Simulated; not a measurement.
# C2H5FO2Si: single point in a Gaussian basis

Aim: a single point in a Gaussian basis, for C2H5FO2Si, run from a script.

Program: the Python package of the program. Level of theory: r2SCAN/cc-pVDZ. These are calculated values, not measurements.

## (1) The system

Bond lengths: O1–C2 1.250 Å, C2–O3 1.322 Å, C2–C4 1.454 Å, C4–Si5 1.900 Å, Si5–F6 1.627 Å, O3–H7 1.018 Å, C4–H8 1.113 Å, C4–H9 1.069 Å, Si5–H10 1.451 Å, Si5–H11 1.486 Å. Angles (14 of 16 angles, heavy atoms first): O1–C2–O3 118.1°, O1–C2–C4 132.2°, O3–C2–C4 109.6°, C2–C4–Si5 114.0°, C4–Si5–F6 107.5°, C2–O3–H7 106.3°, C2–C4–H8 107.6°, C2–C4–H9 113.6°, Si5–C4–H8 106.0°, Si5–C4–H9 110.2°, C4–Si5–H10 109.2°, C4–Si5–H11 111.8°, F6–Si5–H10 108.0°, F6–Si5–H11 107.5°.

The script holds or builds the structure itself.

## (2) Script

Input file c2h5fo2si_energy.py:

```python
"""Single point of C2H5FO2Si in a Gaussian basis."""

import dft as az
from ase import Atoms
import numpy as np

BASIS_SET = "cc-pVDZ"
FUNCTIONAL = "r2scan"

atoms = Atoms(["O", "C", "O", "C", "Si", "F", "H", "H", "H", "H", "H"], positions=[
    (1.1435, -1.6117, -0.3047),
    (0.9241, -0.6562, 0.4704),
    (1.674, -0.5493, 1.5541),
    (-0.0028, 0.4619, 0.4057),
    (-1.1932, 0.3963, -1.0742),
    (-2.1959, 1.6721, -0.9523),
    (2.3467, -1.3118, 1.5122),
    (-0.6419, 0.4213, 1.3158),
    (0.4746, 1.4172, 0.454),
    (-0.4355, 0.5359, -2.3042),
    (-2.0283, -0.8327, -1.0563),
])
mol = az.Crystal.molecule_from_ase(atoms)

base = (
    mol.calculation()
    .basis(gaussian=BASIS_SET)
    .functional(FUNCTIONAL)
    .forces()
)
outcome = base.run(threads=1, pin="off")
report = outcome.report

print("reference energy %16.6f eV" % report["reference_energy_ev"])
print("total energy     %16.6f eV" % report["free_energy_ev"])
print("occupied orbitals outside the frozen core (up, down):", report["n_occupied"], " frozen:", report["n_frozen"], " virtual:", report["n_virtual"])

symbols = [site.symbol for site in mol.cartesian_sites]
forces = np.array(report["forces_ev_ang"])
print("largest force", round(float(np.linalg.norm(forces, axis=1).max()), 4), "eV/A, rms", round(float(np.sqrt((forces ** 2).mean())), 4))

charges = report["charge_distribution"]
print("dipole moment", round(4.803205 * float(np.linalg.norm(charges["dipole_moment_e_ang"])), 3), "D")
print("Mulliken:", [(s, round(q, 3)) for s, q in zip(symbols, charges["mulliken_charges_e"])])
```

## (3) Running it

The run is started by

```console
$ python c2h5fo2si_energy.py
```

Log:

```text
reference energy    -16841.141311 eV
total energy        -16841.141311 eV
occupied orbitals outside the frozen core (up, down): [28, 28]  frozen: 0  virtual: [85, 85]
largest force 3.6363 eV/A, rms 1.1062
dipole moment 1.962 D
Mulliken: [('O', -0.296), ('C', 0.181), ('O', -0.19), ('C', -0.206), ('Si', 0.628), ('F', -0.329), ('H', 0.189), ('H', 0.094), ('H', 0.084), ('H', -0.08), ('H', -0.074)]
```

Wall time 8.2 s (1 thread of Arm Neoverse V1, shared host); peak memory 0.23 GiB.

## (4) What the engine kept of the run

The report of the run holds:

```
             item         value
SCF cycles in all            17
         orbitals           113
total energy (eV)  -16841.14131
```

## (5) Again, from the shell

Run from a file, the same calculation prints its log.

Input file input.yaml:

```yaml
crystal:
  periodic: [false, false, false]
  atoms:
    - { symbol: O, position_ang: [1.1435, -1.6117, -0.3047] }
    - { symbol: C, position_ang: [0.9241, -0.6562, 0.4704] }
    - { symbol: O, position_ang: [1.674, -0.5493, 1.5541] }
    - { symbol: C, position_ang: [-0.0028, 0.4619, 0.4057] }
    - { symbol: Si, position_ang: [-1.1932, 0.3963, -1.0742] }
    - { symbol: F, position_ang: [-2.1959, 1.6721, -0.9523] }
    - { symbol: H, position_ang: [2.3467, -1.3118, 1.5122] }
    - { symbol: H, position_ang: [-0.6419, 0.4213, 1.3158] }
    - { symbol: H, position_ang: [0.4746, 1.4172, 0.454] }
    - { symbol: H, position_ang: [-0.4355, 0.5359, -2.3042] }
    - { symbol: H, position_ang: [-2.0283, -0.8327, -1.0563] }
basis:
  gaussian: { orbitals: cc-pVDZ }
hamiltonian:
  xc: r2scan
output:
  forces: true
```

The run is started by

```console
$ dft run input.yaml --threads 1 --pin off --max-ram 4096MiB --backend cpu --events-out ev --progress --plain --runs-dir out
```

Log, cut to the lines that bear on the results:

```text
Warning: RAYON_NUM_THREADS=1 ignored (pool sized by the plan → 1); use --threads N
[...]
Functional definition: r2SCAN
[...]
1294 factors; their error is unknown
[...]
mean field -16841.14130183 eV, -618.9005275068 hartree, gradient 2.4e-5 eV, S^2 0.000000; 0 other end points of the search recorded, 0 dependent functions left out
[...]
reference -16841.14131133 eV, -618.9005278559 hartree; 28, 28 occupied and 85, 85 virtual orbitals, 1294 factors
Total energy: -16841.14131133 eV, -618.9005278559 hartree
Atom 0 at     1.143500    -1.611700    -0.304700 Å, force    -1.326649     1.917559     0.627872 eV/Å
Atom 1 at     0.924100    -0.656200     0.470400 Å, force     1.951926    -2.694337    -1.467397 eV/Å
Atom 2 at     1.674000    -0.549300     1.554100 Å, force     1.966160    -0.921722     1.429407 eV/Å
Atom 3 at    -0.002800     0.461900     0.405700 Å, force    -2.700423    -0.301189    -0.451794 eV/Å
Atom 4 at    -1.193200     0.396300    -1.074200 Å, force     0.541158    -0.826696     0.446224 eV/Å
Atom 5 at    -2.195900     1.672100    -0.952300 Å, force    -0.490057     0.688424     0.137608 eV/Å
Atom 6 at     2.346700    -1.311800     1.512200 Å, force    -1.226519     1.186922    -0.000386 eV/Å
Atom 7 at    -0.641900     0.421300     1.315800 Å, force     0.208579     0.035827    -0.085154 eV/Å
Atom 8 at     0.474600     1.417200     0.454000 Å, force     0.791253     0.913015     0.053770 eV/Å
Atom 9 at    -0.435500     0.535900    -2.304200 Å, force     0.321360     0.074932    -0.725384 eV/Å
Atom 10 at    -2.028300    -0.832700    -1.056300 Å, force    -0.036789    -0.072736     0.035234 eV/Å
Dipole moment:     0.224101     0.061452     0.335876 e Å
```

Wall time 7.7 s (1 thread of Arm Neoverse V1, shared host); peak memory 0.16 GiB.

Script and command line differ by 0.000 meV in the energy.

## (6) Summary of results

```
     quantity           value
 total energy  -16841.1413 eV
largest force      3.636 eV/Å
dipole moment          1.96 D
```

What this shows: Forces reach 3.64 eV/Å, so the atoms aren't at rest. The geometry is a force-field or estimated start, not a minimum of this method, and the basis set is short of its limit.
